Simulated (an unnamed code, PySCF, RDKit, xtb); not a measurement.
# Isomers of C2H11FN2Si2, a sample narrowed down, part 3 of 3

Which of a sample of isomers of C2H11FN2Si2 is the most stable in the gas at 298.15 K, and what are its properties? The sample is small against all isomers, and the most stable one of this formula need not be in it.

xtb, the unnamed code and PySCF; isolated molecules. Earlier steps stand in the parts before.

### 15 NMR shieldings (GIAO PBE0/pcSseg-1)

An in-house driver calls PySCF's response routines at GIAO PBE0/pcSseg-1; it has no typed input.

The program printed:

```text
coarse grid: 15456 points
cycle   1  E = -870.5465171351  dE =  3.122e-01  |g| = 6.785e-01  |ddm| = 3.662e+00
cycle   2  E = -870.4676702548  dE =  7.885e-02  |g| = 9.771e-01  |ddm| = 1.217e+00
cycle   3  E = -870.6314285196  dE = -1.638e-01  |g| = 5.390e-02  |ddm| = 7.415e-01
cycle   4  E = -870.6317817578  dE = -3.532e-04  |g| = 2.848e-02  |ddm| = 5.603e-02
cycle   5  E = -870.6319325788  dE = -1.508e-04  |g| = 9.085e-03  |ddm| = 2.663e-02
cycle   6  E = -870.6319485516  dE = -1.597e-05  |g| = 2.568e-03  |ddm| = 8.288e-03
cycle   7  E = -870.6319498599  dE = -1.308e-06  |g| = 3.322e-04  |ddm| = 1.659e-03
final grid: 138952 points
cycle   8  E = -870.6716724558  dE = -2.208e-05  |g| = 7.776e-03  |ddm| = 1.992e-02
cycle   9  E = -870.6716621473  dE =  1.031e-05  |g| = 1.034e-02  |ddm| = 1.368e-02
cycle  10  E = -870.6716863295  dE = -2.418e-05  |g| = 1.029e-03  |ddm| = 8.106e-03
cycle  11  E = -870.6716865331  dE = -2.036e-07  |g| = 2.203e-04  |ddm| = 7.847e-04
cycle  12  E = -870.6716865415  dE = -8.390e-09  |g| = 5.965e-05  |ddm| = 1.649e-04
cycle  13  E = -870.6716865420  dE = -4.738e-10  |g| = 2.411e-05  |ddm| = 5.064e-05
converged SCF energy = -870.6716865420

GIAO shielding tensors (ppm)
atom      isotropic    diamagn.    paramagn.     s11        s22        s33       span
  0 C      145.261     243.381     -98.120    119.941    133.350    182.493     62.552
  1 C      146.421     243.635     -97.214    121.055    137.151    181.057     60.001
  2 F      325.967     473.863    -147.896    282.975    312.219    382.707     99.732
  3 N      212.856     331.424    -118.568    169.145    209.458    259.964     90.819
  4 N      248.465     327.306     -78.841    214.879    242.190    288.327     73.448
  5 Si     379.093     882.253    -503.160    352.048    368.946    416.284     64.235
  6 Si     404.174     877.506    -473.333    357.077    391.980    463.464    106.387
  7 H       28.142      30.070      -1.929     23.639     26.888     33.898     10.260
  8 H       28.564      28.353       0.211     23.835     26.157     35.701     11.866
  9 H       28.746      28.697       0.049     24.104     26.288     35.845     11.741
 10 H       28.902      28.774       0.128     24.817     26.088     35.801     10.984
 11 H       27.648      30.379      -2.731     22.059     29.098     31.788      9.730
 12 H       28.632      28.392       0.239     24.360     25.972     35.563     11.204
 13 H       26.430      32.157      -5.727     22.879     24.729     31.680      8.801
 14 H       31.178      34.182      -3.003     22.771     28.579     42.184     19.413
 15 H       26.370      27.656      -1.286     22.560     25.023     31.528      8.968
 16 H       26.374      27.437      -1.063     22.821     24.661     31.641      8.821
 17 H       26.574      26.731      -0.157     23.367     24.616     31.740      8.372
```

Isotropic shieldings, averaged over atoms that the bond graph makes equivalent (absolute, not shifts):

```
                     atoms  shielding (ppm)
                    C1, C2            145.8
                        F3            326.0
                        N4            212.9
                        N5            248.5
                       Si6            379.1
                       Si7            404.2
H8, H9, H10, H11, H12, H13            28.44
                       H14            26.43
                       H15            31.18
             H16, H17, H18            26.44
```

### 16 The cation at the same geometry (PBE0/def2-SVPD)

Input file input.yaml:

```yaml
crystal:
  periodic: [false, false, false]
  atoms:
    - {symbol: C, position_ang: [1.864600, -1.425857, 0.138954]}
    - {symbol: C, position_ang: [-0.305195, -2.169591, 0.985769]}
    - {symbol: F, position_ang: [-0.199682, 1.417620, 1.493714]}
    - {symbol: N, position_ang: [0.462702, -1.115456, 0.346992]}
    - {symbol: "N", position_ang: [-1.856475, 0.413843, -0.258010]}
    - {symbol: Si, position_ang: [-0.168609, 0.475899, 0.134710]}
    - {symbol: Si, position_ang: [-3.127246, 1.381379, 0.489779]}
    - {symbol: H, position_ang: [2.375551, -0.588301, -0.377522]}
    - {symbol: H, position_ang: [2.405478, -1.613486, 1.097178]}
    - {symbol: H, position_ang: [1.986028, -2.336935, -0.492226]}
    - {symbol: H, position_ang: [-0.271997, -3.109434, 0.386557]}
    - {symbol: H, position_ang: [-1.365063, -1.861216, 1.079309]}
    - {symbol: H, position_ang: [0.076510, -2.414089, 2.005498]}
    - {symbol: H, position_ang: [0.743615, 1.173217, -0.823327]}
    - {symbol: H, position_ang: [-2.148453, -0.209530, -1.015313]}
    - {symbol: H, position_ang: [-3.386143, 0.995204, 1.920753]}
    - {symbol: H, position_ang: [-2.812331, 2.850804, 0.450852]}
    - {symbol: H, position_ang: [-4.378115, 1.125499, -0.307129]}
basis:
  gaussian: {orbitals: def2-SVPD}
magnetization: {spin_polarized: true, initial_magnetization: 1}
hamiltonian: {xc: pbe0}
total_charge: 1
```

The run is started by

```console
$ dft run input.yaml --threads 4 --pin off --max-ram 7830MiB --events-out events.jsonl --progress --plain --runs-dir runs
```

The program printed (excerpt; [...] marks lines left out):

```text
Warning: RAYON_NUM_THREADS=4 ignored (pool sized by the plan → 4); use --threads N
Functional definition: PBE0
  name "PBE0"
[...]
2067 factors; their error is unknown
[...]
mean field -23674.60701375 eV, -870.0257605303 hartree, gradient 1.0e-5 eV, S^2 0.755490; 3 other end points of the search recorded, 0 dependent functions left out
reference -23674.60705984 eV, -870.0257622241 hartree; 37, 36 occupied and 202, 203 virtual orbitals, 2067 factors
Total energy: -23674.60705984 eV, -870.0257622241 hartree
```

It took 26 s on 4 threads of Arm Neoverse V1, shared host; peak memory 1.2 GiB.

Difference from the parent: 8.75 eV.

### 17 The anion at the same geometry (PBE0/def2-SVPD)

Input file input.yaml:

```yaml
crystal:
  periodic: [false, false, false]
  atoms:
    - symbol: C
      position_ang: [1.864600, -1.425857, 0.138954]
    - symbol: C
      position_ang: [-0.305195, -2.169591, 0.985769]
    - symbol: F
      position_ang: [-0.199682, 1.417620, 1.493714]
    - symbol: N
      position_ang: [0.462702, -1.115456, 0.346992]
    - symbol: N
      position_ang: [-1.856475, 0.413843, -0.258010]
    - symbol: Si
      position_ang: [-0.168609, 0.475899, 0.134710]
    - symbol: Si
      position_ang: [-3.127246, 1.381379, 0.489779]
    - symbol: H
      position_ang: [2.375551, -0.588301, -0.377522]
    - symbol: H
      position_ang: [2.405478, -1.613486, 1.097178]
    - symbol: H
      position_ang: [1.986028, -2.336935, -0.492226]
    - symbol: H
      position_ang: [-0.271997, -3.109434, 0.386557]
    - symbol: H
      position_ang: [-1.365063, -1.861216, 1.079309]
    - symbol: H
      position_ang: [0.076510, -2.414089, 2.005498]
    - symbol: H
      position_ang: [0.743615, 1.173217, -0.823327]
    - symbol: H
      position_ang: [-2.148453, -0.209530, -1.015313]
    - symbol: H
      position_ang: [-3.386143, 0.995204, 1.920753]
    - symbol: H
      position_ang: [-2.812331, 2.850804, 0.450852]
    - symbol: H
      position_ang: [-4.378115, 1.125499, -0.307129]
basis:
  gaussian:
    orbitals: def2-SVPD
total_charge: -1
magnetization:
  spin_polarized: true
  initial_magnetization: 1
hamiltonian:
  xc: pbe0
scf:
  lower_state_search: "off"
```

The run is started by

```console
$ dft run input.yaml --threads 4 --pin off --max-ram 7830MiB --events-out events.jsonl --progress --plain --runs-dir runs
```

The program printed (excerpt; [...] marks lines left out):

```text
Warning: RAYON_NUM_THREADS=4 ignored (pool sized by the plan → 4); use --threads N
Functional definition: PBE0
  name "PBE0"
[...]
2067 factors; their error is unknown
[...]
mean field -23682.02429705 eV, -870.2983406638 hartree, gradient 2.4e-6 eV, S^2 0.750658; 0 other end points of the search recorded, 0 dependent functions left out
reference -23682.02435418 eV, -870.2983427634 hartree; 38, 37 occupied and 201, 202 virtual orbitals, 2067 factors
Total energy: -23682.02435418 eV, -870.2983427634 hartree
Checks for a lower state left out: stability, starts, cluster_reference, orbital_swaps, neighbouring_geometries, increment
```

Run time: 13 s. Hardware: 4 threads of Arm Neoverse V1, shared host; peak memory 1 GiB.

Parent less the species with the added electron: -1.34 eV. The extra electron isn't bound at this geometry, so the number measures the basis, not the molecule.

### 18 The triplet at the same geometry (PBE0/def2-SVPD)

Input file input.yaml:

```yaml
crystal:
  periodic: [false, false, false]
  atoms:
    - {symbol: C, position_ang: [1.864600, -1.425857, 0.138954]}
    - {symbol: C, position_ang: [-0.305195, -2.169591, 0.985769]}
    - {symbol: F, position_ang: [-0.199682, 1.417620, 1.493714]}
    - {symbol: N, position_ang: [0.462702, -1.115456, 0.346992]}
    - {symbol: N, position_ang: [-1.856475, 0.413843, -0.258010]}
    - {symbol: Si, position_ang: [-0.168609, 0.475899, 0.134710]}
    - {symbol: Si, position_ang: [-3.127246, 1.381379, 0.489779]}
    - {symbol: H, position_ang: [2.375551, -0.588301, -0.377522]}
    - {symbol: H, position_ang: [2.405478, -1.613486, 1.097178]}
    - {symbol: H, position_ang: [1.986028, -2.336935, -0.492226]}
    - {symbol: H, position_ang: [-0.271997, -3.109434, 0.386557]}
    - {symbol: H, position_ang: [-1.365063, -1.861216, 1.079309]}
    - {symbol: H, position_ang: [0.076510, -2.414089, 2.005498]}
    - {symbol: H, position_ang: [0.743615, 1.173217, -0.823327]}
    - {symbol: H, position_ang: [-2.148453, -0.209530, -1.015313]}
    - {symbol: H, position_ang: [-3.386143, 0.995204, 1.920753]}
    - {symbol: H, position_ang: [-2.812331, 2.850804, 0.450852]}
    - {symbol: H, position_ang: [-4.378115, 1.125499, -0.307129]}
basis:
  gaussian: {orbitals: def2-SVPD}
magnetization: {spin_polarized: true, initial_magnetization: 2}
hamiltonian: {xc: pbe0}
```

The run is started by

```console
$ dft run input.yaml --threads 4 --pin off --max-ram 7830MiB --events-out events.jsonl --progress --plain --runs-dir runs
```

The program printed (excerpt; [...] marks lines left out):

```text
Warning: RAYON_NUM_THREADS=4 ignored (pool sized by the plan → 4); use --threads N
Functional definition: PBE0
  name "PBE0"
[...]
2067 factors; their error is unknown
[...]
mean field -23677.35403790 eV, -870.1267118060 hartree, gradient 5.6e-6 eV, S^2 2.005201; 9 other end points of the search recorded, 0 dependent functions left out
reference -23677.35409554 eV, -870.1267139241 hartree; 38, 36 occupied and 201, 203 virtual orbitals, 2067 factors
Total energy: -23677.35409554 eV, -870.1267139241 hartree
```

Run time: 60 s. Hardware: 4 threads of Arm Neoverse V1, shared host; peak memory 1.7 GiB.

It lies 6.01 eV above the singlet.

### 19 Results

This closing draws on all 3 parts.

| quantity | value |
| --- | --- |
| lowest structure found | CN(C)[Si@H](F)N[SiH3], singlet |
| next finalist | N[Si@H](F)NCC[SiH3], singlet, 7.6 kcal/mol higher in G |
| share at equilibrium, among the finalists | 100.0 % |
| funnel | 19 starts, 16 minima at GFN2-xTB, 6 screening runs, 3 relaxed, 3 ranked |
| dipole moment (PBE0/def2-SVPD) | 2.72 D |
| HOMO energy (PBE0/def2-SVPD) | -6.87 eV |
| LUMO energy (PBE0/def2-SVPD) | 0.17 eV |
| HOMO–LUMO gap (PBE0/def2-SVPD) | 7.04 eV |
| lowest excitation (TD-PBE0/def2-SVPD) | 6.02 eV (f = 0.002) |
| strongest of the states computed, same level | 6.81 eV (f = 0.110) |
| lowest triplet excitation, same level, Tamm-Dancoff | 5.93 eV |
| vertical ionisation energy | 8.75 eV |
| vertical electron affinity | -1.34 eV (unbound: the value depends on the basis) |
| vertical triplet less singlet | +6.01 eV |

**Reading.** The search ends on `CN(C)[Si@H](F)N[SiH3]`. Among the finalists first place is clear (7.6 kcal/mol); structures outside the list aren't covered. r2SCAN-D4/def2-SVP, PBE-D3(BJ)/def2-SVP, HF/def2-SVP and MP2/def2-SVP already put its bonding pattern lowest among the structures in one piece. One minimum inside the window was never screened. The search is not exhaustive (a finite list of starts, one conformer a finalist), so a lower isomer can't be ruled out. Only 5 drawn patterns were tried, so whole families of isomers are missing, and the result ranks this sample alone. The lowest isomer need not be the one that is made and kept in a bottle, which depends on barriers.
